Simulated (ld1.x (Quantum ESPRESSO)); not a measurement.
# Sb: generating and testing a TM potential, part 2 of 2

Do these settings give a usable potential? It is generated, then checked for transferability, scattering, ghosts and hardness.

ld1.x (Quantum ESPRESSO) 7.5; PBEsol, scalar-relativistic. Step numbers count through all parts.

## Step 3: Transferability test

Contents of Sb.test.in:

```
 &input
   title='Sb', zed=51., rel=1, dft='PBESOL', iswitch=2,
   config='[Kr] 4d10 5s2 5p3'
 /
 &test
   file_pseudo='Sb.UPF', nconf=8,
   configts(1)='4d10 5s2 5p3',
   configts(2)='4d10 5s2 5p2',
   configts(3)='4d10 5s2 5p1',
   configts(4)='4d10 5s2 5p0',
   configts(5)='4d10 5s2 5p3.3',
   configts(6)='4d10 5s2 5p2.5',
   configts(7)='4d10 5s1 5p3',
   configts(8)='4d10 5s0 5p5'
 /
```

The run is started by

```
$ ld1.x < Sb.test.in > Sb.test.out
```

Sb.test.out, the pseudopotential blocks:

```text
     ---------------------- Testing the pseudopotential ----------------------

     Sb
     scalar relativistic calculation

     atomic number is 51.00   valence charge is 15.00
     dft =PBESOL   lsd =0 sic =0 latt =0  beta=0.20 tr2=1.0E-14
     mesh =1243 r(mesh) =  98.80758 xmin = -7.00 dx = 0.01250

     n l     nl             e AE (Ry)        e PS (Ry)    De AE-PS (Ry)
     3 2     4D   1(10.00)       -2.45853       -2.45855        0.00002
     1 0     5S   1( 2.00)       -0.94636       -0.94637        0.00000
     2 1     5P   1( 3.00)       -0.35604       -0.35603       -0.00000

     eps = 5.3E-15  iter = 16

     Etot =  -12957.259598 Ry,   -6478.629799 Ha, -176292.497799 eV
     Etotps =  -184.196728 Ry,     -92.098364 Ha,   -2506.124161 eV

     Ekin =     114.909633 Ry,      57.454816 Ha,    1563.425202 eV
     Encl =    -246.291145 Ry,    -123.145572 Ha,   -3350.961732 eV
     Ehrt =     138.691534 Ry,      69.345767 Ha,    1886.994452 eV
     Ecxc =     -46.130454 Ry,     -23.065227 Ha,    -627.636803 eV
     (Ecc =     -21.152575 Ry,     -10.576288 Ha,    -287.795451 eV)
     Epseu=    -145.376297 Ry,     -72.688148 Ha,   -1977.945280 eV

     ---------------------- End of pseudopotential test ----------------------

     ---------------------- Testing the pseudopotential ----------------------

     Sb
     scalar relativistic calculation

     atomic number is 51.00   valence charge is 15.00
     dft =PBESOL   lsd =0 sic =0 latt =0  beta=0.20 tr2=1.0E-14
     mesh =1243 r(mesh) =  98.80758 xmin = -7.00 dx = 0.01250

     n l     nl             e AE (Ry)        e PS (Ry)    De AE-PS (Ry)
     3 2     4D   1(10.00)       -3.08460       -3.08063       -0.00397
     1 0     5S   1( 2.00)       -1.52208       -1.52168       -0.00040
     2 1     5P   1( 2.00)       -0.88420       -0.88402       -0.00018

     eps = 3.2E-15  iter = 15

     Etot =  -12956.646314 Ry,   -6478.323157 Ha, -176284.153656 eV
     Etotps =  -183.583385 Ry,     -91.791693 Ha,   -2497.779200 eV
     dEtot_ae =       0.613283 Ry
     dEtot_ps =       0.613343 Ry,   Delta E=      -0.000060 Ry

     Ekin =     114.686249 Ry,      57.343124 Ha,    1560.385904 eV
     Encl =    -236.867639 Ry,    -118.433819 Ha,   -3222.748403 eV
     Ehrt =     129.858645 Ry,      64.929322 Ha,    1766.816872 eV
     Ecxc =     -45.673207 Ry,     -22.836603 Ha,    -621.415636 eV
     (Ecc =     -21.152575 Ry,     -10.576288 Ha,    -287.795451 eV)
     Epseu=    -145.587433 Ry,     -72.793717 Ha,   -1980.817937 eV

     ---------------------- End of pseudopotential test ----------------------

     ---------------------- Testing the pseudopotential ----------------------

     Sb
     scalar relativistic calculation

     atomic number is 51.00   valence charge is 15.00
     dft =PBESOL   lsd =0 sic =0 latt =0  beta=0.20 tr2=1.0E-14
     mesh =1243 r(mesh) =  98.80758 xmin = -7.00 dx = 0.01250

     n l     nl             e AE (Ry)        e PS (Ry)    De AE-PS (Ry)
     3 2     4D   1(10.00)       -3.80979       -3.79990       -0.00989  !
     1 0     5S   1( 2.00)       -2.16863       -2.16793       -0.00070
     2 1     5P   1( 1.00)       -1.47929       -1.47909       -0.00021

     eps = 7.8E-15  iter =  9

     Etot =  -12955.469481 Ry,   -6477.734741 Ha, -176268.142026 eV
     Etotps =  -182.406488 Ry,     -91.203244 Ha,   -2481.766703 eV
     dEtot_ae =       1.790116 Ry
     dEtot_ps =       1.790240 Ry,   Delta E=      -0.000124 Ry

     Ekin =     114.377968 Ry,      57.188984 Ha,    1556.191533 eV
     Encl =    -225.943514 Ry,    -112.971757 Ha,   -3074.118111 eV
     Ehrt =     120.314109 Ry,      60.157054 Ha,    1636.956842 eV
     Ecxc =     -45.150649 Ry,     -22.575325 Ha,    -614.305877 eV
     (Ecc =     -21.152575 Ry,     -10.576288 Ha,    -287.795451 eV)
     Epseu=    -146.004402 Ry,     -73.002201 Ha,   -1986.491090 eV

     ---------------------- End of pseudopotential test ----------------------

     ---------------------- Testing the pseudopotential ----------------------

     Sb
     scalar relativistic calculation

     atomic number is 51.00   valence charge is 15.00
     dft =PBESOL   lsd =0 sic =0 latt =0  beta=0.20 tr2=1.0E-14
     mesh =1243 r(mesh) =  98.80758 xmin = -7.00 dx = 0.01250

     n l     nl             e AE (Ry)        e PS (Ry)    De AE-PS (Ry)
     3 2     4D   1(10.00)       -4.61309       -4.59622       -0.01687  !
     1 0     5S   1( 2.00)       -2.86490       -2.86470       -0.00019
     2 1     5P   1( 0.00)       -2.12153       -2.12217        0.00064

     eps = 8.0E-15  iter =  7

     Etot =  -12953.672829 Ry,   -6476.836415 Ha, -176243.697332 eV
     Etotps =  -180.609270 Ry,     -90.304635 Ha,   -2457.314307 eV
     dEtot_ae =       3.586768 Ry
     dEtot_ps =       3.587458 Ry,   Delta E=      -0.000690 Ry

     Ekin =     114.016949 Ry,      57.008475 Ha,    1551.279621 eV
     Encl =    -213.828232 Ry,    -106.914116 Ha,   -2909.281306 eV
     Ehrt =     110.456560 Ry,      55.228280 Ha,    1502.838055 eV
     Ecxc =     -44.596391 Ry,     -22.298196 Ha,    -606.764815 eV
     (Ecc =     -21.152575 Ry,     -10.576288 Ha,    -287.795451 eV)
     Epseu=    -146.658156 Ry,     -73.329078 Ha,   -1995.385862 eV

     ---------------------- End of pseudopotential test ----------------------

     ---------------------- Testing the pseudopotential ----------------------

     Sb
     scalar relativistic calculation

     atomic number is 51.00   valence charge is 15.00
     dft =PBESOL   lsd =0 sic =0 latt =0  beta=0.20 tr2=1.0E-14
     mesh =1243 r(mesh) =  98.80758 xmin = -7.00 dx = 0.01250

     n l     nl             e AE (Ry)        e PS (Ry)    De AE-PS (Ry)
     3 2     4D   1(10.00)       -2.29565       -2.29641        0.00076
     1 0     5S   1( 2.00)       -0.79277       -0.79286        0.00009
     2 1     5P   1( 3.30)       -0.21537       -0.21540        0.00003

     eps = 3.9E-15  iter = 17

     Etot =  -12957.345042 Ry,   -6478.672521 Ha, -176293.660329 eV
     Etotps =  -184.282197 Ry,     -92.141098 Ha,   -2507.287014 eV
     dEtot_ae =      -0.085444 Ry
     dEtot_ps =      -0.085468 Ry,   Delta E=       0.000024 Ry

     Ekin =     114.954625 Ry,      57.477312 Ha,    1564.037347 eV
     Encl =    -248.741136 Ry,    -124.370568 Ha,   -3384.295566 eV
     Ehrt =     141.100413 Ry,      70.550207 Ha,    1919.768924 eV
     Ecxc =     -46.247657 Ry,     -23.123828 Ha,    -629.231425 eV
     (Ecc =     -21.152575 Ry,     -10.576288 Ha,    -287.795451 eV)
     Epseu=    -145.348442 Ry,     -72.674221 Ha,   -1977.566293 eV

     ---------------------- End of pseudopotential test ----------------------

     ---------------------- Testing the pseudopotential ----------------------

     Sb
     scalar relativistic calculation

     atomic number is 51.00   valence charge is 15.00
     dft =PBESOL   lsd =0 sic =0 latt =0  beta=0.20 tr2=1.0E-14
     mesh =1243 r(mesh) =  98.80758 xmin = -7.00 dx = 0.01250

     n l     nl             e AE (Ry)        e PS (Ry)    De AE-PS (Ry)
     3 2     4D   1(10.00)       -2.75725       -2.75556       -0.00169
     1 0     5S   1( 2.00)       -1.22354       -1.22336       -0.00018
     2 1     5P   1( 2.50)       -0.61010       -0.61001       -0.00009

     eps = 3.6E-15  iter = 26

     Etot =  -12957.019049 Ry,   -6478.509524 Ha, -176289.224965 eV
     Etotps =  -183.956142 Ry,     -91.978071 Ha,   -2502.850810 eV
     dEtot_ae =       0.240549 Ry
     dEtot_ps =       0.240587 Ry,   Delta E=      -0.000038 Ry

     Ekin =     114.810645 Ry,      57.405323 Ha,    1562.078404 eV
     Encl =    -241.795779 Ry,    -120.897889 Ha,   -3289.799162 eV
     Ehrt =     134.399530 Ry,      67.199765 Ha,    1828.598761 eV
     Ecxc =     -45.912610 Ry,     -22.956305 Ha,    -624.672887 eV
     (Ecc =     -21.152575 Ry,     -10.576288 Ha,    -287.795451 eV)
     Epseu=    -145.457928 Ry,     -72.728964 Ha,   -1979.055926 eV

     ---------------------- End of pseudopotential test ----------------------

     ---------------------- Testing the pseudopotential ----------------------

     Sb
     scalar relativistic calculation

     atomic number is 51.00   valence charge is 15.00
     dft =PBESOL   lsd =0 sic =0 latt =0  beta=0.20 tr2=1.0E-14
     mesh =1243 r(mesh) =  98.80758 xmin = -7.00 dx = 0.01250

     n l     nl             e AE (Ry)        e PS (Ry)    De AE-PS (Ry)
     3 2     4D   1(10.00)       -3.18822       -3.18624       -0.00198
     1 0     5S   1( 1.00)       -1.58275       -1.58247       -0.00028
     2 1     5P   1( 3.00)       -0.93236       -0.93195       -0.00041

     eps = 5.4E-15  iter = 13

     Etot =  -12956.002182 Ry,   -6478.001091 Ha, -176275.389786 eV
     Etotps =  -182.939253 Ry,     -91.469627 Ha,   -2489.015342 eV
     dEtot_ae =       1.257416 Ry
     dEtot_ps =       1.257475 Ry,   Delta E=      -0.000059 Ry

     Ekin =     115.305195 Ry,      57.652597 Ha,    1568.807098 eV
     Encl =    -235.328328 Ry,    -117.664164 Ha,   -3201.805010 eV
     Ehrt =     128.555019 Ry,      64.277510 Ha,    1749.080139 eV
     Ecxc =     -45.544644 Ry,     -22.772322 Ha,    -619.666452 eV
     (Ecc =     -21.152575 Ry,     -10.576288 Ha,    -287.795451 eV)
     Epseu=    -145.926496 Ry,     -72.963248 Ha,   -1985.431116 eV

     ---------------------- End of pseudopotential test ----------------------

     ---------------------- Testing the pseudopotential ----------------------

     Sb
     scalar relativistic calculation

     atomic number is 51.00   valence charge is 15.00
     dft =PBESOL   lsd =0 sic =0 latt =0  beta=0.20 tr2=1.0E-14
     mesh =1243 r(mesh) =  98.80758 xmin = -7.00 dx = 0.01250

     n l     nl             e AE (Ry)        e PS (Ry)    De AE-PS (Ry)
     3 2     4D   1(10.00)       -2.65868       -2.66277        0.00409
     1 0     5S   1( 0.00)       -1.05926       -1.05962        0.00036
     2 1     5P   1( 5.00)       -0.43801       -0.43767       -0.00035

     eps = 7.1E-15  iter = 14

     Etot =  -12956.047337 Ry,   -6478.023669 Ha, -176276.004155 eV
     Etotps =  -182.983709 Ry,     -91.491855 Ha,   -2489.620193 eV
     dEtot_ae =       1.212260 Ry
     dEtot_ps =       1.213019 Ry,   Delta E=      -0.000759 Ry

     Ekin =     116.122246 Ry,      58.061123 Ha,    1579.923650 eV
     Encl =    -243.308631 Ry,    -121.654316 Ha,   -3310.382571 eV
     Ehrt =     136.143077 Ry,      68.071539 Ha,    1852.320930 eV
     Ecxc =     -45.902658 Ry,     -22.951329 Ha,    -624.537482 eV
     (Ecc =     -21.152575 Ry,     -10.576288 Ha,    -287.795451 eV)
     Epseu=    -146.037743 Ry,     -73.018872 Ha,   -1986.944721 eV

     ---------------------- End of pseudopotential test ----------------------
```

Excitation and ionisation energies from 4d10 5s2 5p3, with the error of the potential.

| valence configuration | charge | ΔE all-electron (eV) | error AE − PS (meV) |
| --- | --- | --- | --- |
| 4d10 5s2 5p2 | +1 | 8.344 | -0.8 |
| 4d10 5s2 5p1 | +2 | 24.356 | -1.7 |
| 4d10 5s2 5p0 | +3 | 48.800 | -9.4 |
| 4d10 5s2 5p3.3 | -0.3 | -1.163 | +0.3 |
| 4d10 5s2 5p2.5 | +0.5 | 3.273 | -0.5 |
| 4d10 5s1 5p3 | +1 | 17.108 | -0.8 |
| 4d10 5s0 5p5 | 0 | 16.494 | -10 |

## Step 4: Does it scatter like the atom?

Taken from the files of the generation run. The phase is arctan(r·u′/u) with u = r·R, unwrapped, with energies in Ry. A pole is an energy at which the radial function vanishes at the test radius. The pseudo phase is shifted by a multiple of π to meet the all-electron one at the reference energy. Levels narrower than the energy grid can be missing from the poles. The last column is the largest difference on the grid between −1 and +1 Ry.

| channel | radius (bohr) | reference (Ry) | poles AE | poles PS | window around the reference with phases within 0.05 rad (Ry) | largest difference near zero (rad) |
| --- | --- | --- | --- | --- | --- | --- |
| s | 2.31 | -0.95 | 1.19 | 1.09 | below 3.0 | 0.008 |
| p | 2.31 | -0.36 | 2.74 | 2.55 | below 4.6 | 0.008 |
| d | 2.31 | -2.46 | -2.34 | -2.34 | below 0.2 | 0.129 |

Phases (rad) along the scan:

| E (Ry) | d AE | d PS | p AE | p PS |
| --- | --- | --- | --- | --- |
| -4.00 | 1.332 | 1.334 | 1.320 | 1.316 |
| -3.52 | 1.302 | 1.305 | 1.297 | 1.293 |
| -3.04 | 1.234 | 1.238 | 1.267 | 1.263 |
| -2.56 | -0.113 | -0.100 | 1.226 | 1.222 |
| -2.08 | -1.716 | -1.713 | 1.165 | 1.162 |
| -1.60 | -1.799 | -1.792 | 1.069 | 1.066 |
| -1.12 | -1.851 | -1.839 | 0.892 | 0.890 |
| -0.64 | -1.905 | -1.886 | 0.502 | 0.501 |
| -0.16 | -1.975 | -1.942 | -0.294 | -0.295 |
| 0.32 | -2.082 | -2.021 | -0.952 | -0.957 |
| 0.80 | -2.270 | -2.140 | -1.243 | -1.250 |
| 1.28 | -2.655 | -2.347 | -1.385 | -1.394 |
| 1.76 | -3.372 | -2.740 | -1.469 | -1.480 |
| 2.24 | -3.996 | -3.374 | -1.526 | -1.540 |
| 2.72 | -4.302 | -3.922 | -1.569 | -1.586 |
| 3.20 | -4.457 | -4.221 | -1.605 | -1.626 |
| 3.68 | -4.548 | -4.382 | -1.637 | -1.664 |
| 4.16 | -4.609 | -4.479 | -1.669 | -1.705 |
| 4.64 | -4.654 | -4.544 | -1.702 | -1.752 |

## Step 5: Plane-wave convergence, by spherical Bessel functions

This step uses the generator's waves and projectors in a separate script. Basis: spherical Bessel functions vanishing at 20 bohr, q² up to the cutoff; potential fixed at the reference.

All-electron valence levels (Ry): 5p -0.3560, 4d -2.4585, 5s -0.9464. The lowest levels of each channel (Ry) by cutoff; the last column sums, over occupied levels, occupation times the distance from the level at 400 Ry. A positive value at high cutoff is not a bound level.

| cutoff (Ry) | p #1 | d #1 | s #1 | f #1 | Σ f·Δε (mRy) |
| --- | --- | --- | --- | --- | --- |
| 8 | -0.3475 | 0.0290 | -0.9198 | 0.1100 | 24954.4 |
| 21 | -0.3545 | -0.2338 | -0.9418 | 0.1100 | 22261.4 |
| 40 | -0.3558 | -1.8164 | -0.9460 | 0.1100 | 6422.9 |
| 70 | -0.3560 | -2.4310 | -0.9464 | 0.1100 | 275.6 |
| 100 | -0.3560 | -2.4580 | -0.9464 | 0.1100 | 5.1 |
| 110 | -0.3560 | -2.4583 | -0.9464 | 0.1100 | 2.8 |
| 160 | -0.3560 | -2.4585 | -0.9464 | 0.1100 | 0.7 |
| 200 | -0.3560 | -2.4585 | -0.9464 | 0.1100 | 0.0 |
| 400 | -0.3560 | -2.4585 | -0.9464 | 0.1100 | 0.0 |

The sum stays within 10 mRy from 100 Ry and within 1 mRy from 160 Ry. The sum leaves out empty levels, which can need more. Ghost test: no level below the all-electron spectrum of its channel (p, d, s, f tested).

## Step 6: What came out

The summary covers parts 1 to 2.

| quantity | value |
| --- | --- |
| cutoffs for 10 and 1 mRy, occupied levels | 100 Ry and 160 Ry |
| bound ghosts | none found |
| largest test error (AE − PS) | -10 meV, for 4d10 5s0 5p5 |
| largest phase difference near zero energy, channels read | 0.129 rad |

**Reading.** The worst unpolarised test, 4d10 5s0 5p5, is off by 10 meV on 16.5 eV; by total energies transferability rates as good. The potential is hard: the looser tolerance needs 100 Ry. The slowest occupied level is 4d: taken alone it needs 100 Ry to come within 1 mRy, against 30 Ry for 5s. No bound ghost shows below the valence levels. Of the channels read, d scatters worst near zero energy, by up to 0.13 rad. These are tests on the free atom; a crystal test is still owed.

Cost: the run behind this took 1.2 s (wall time) on one thread of Arm Neoverse V2. The machine was shared with other jobs.
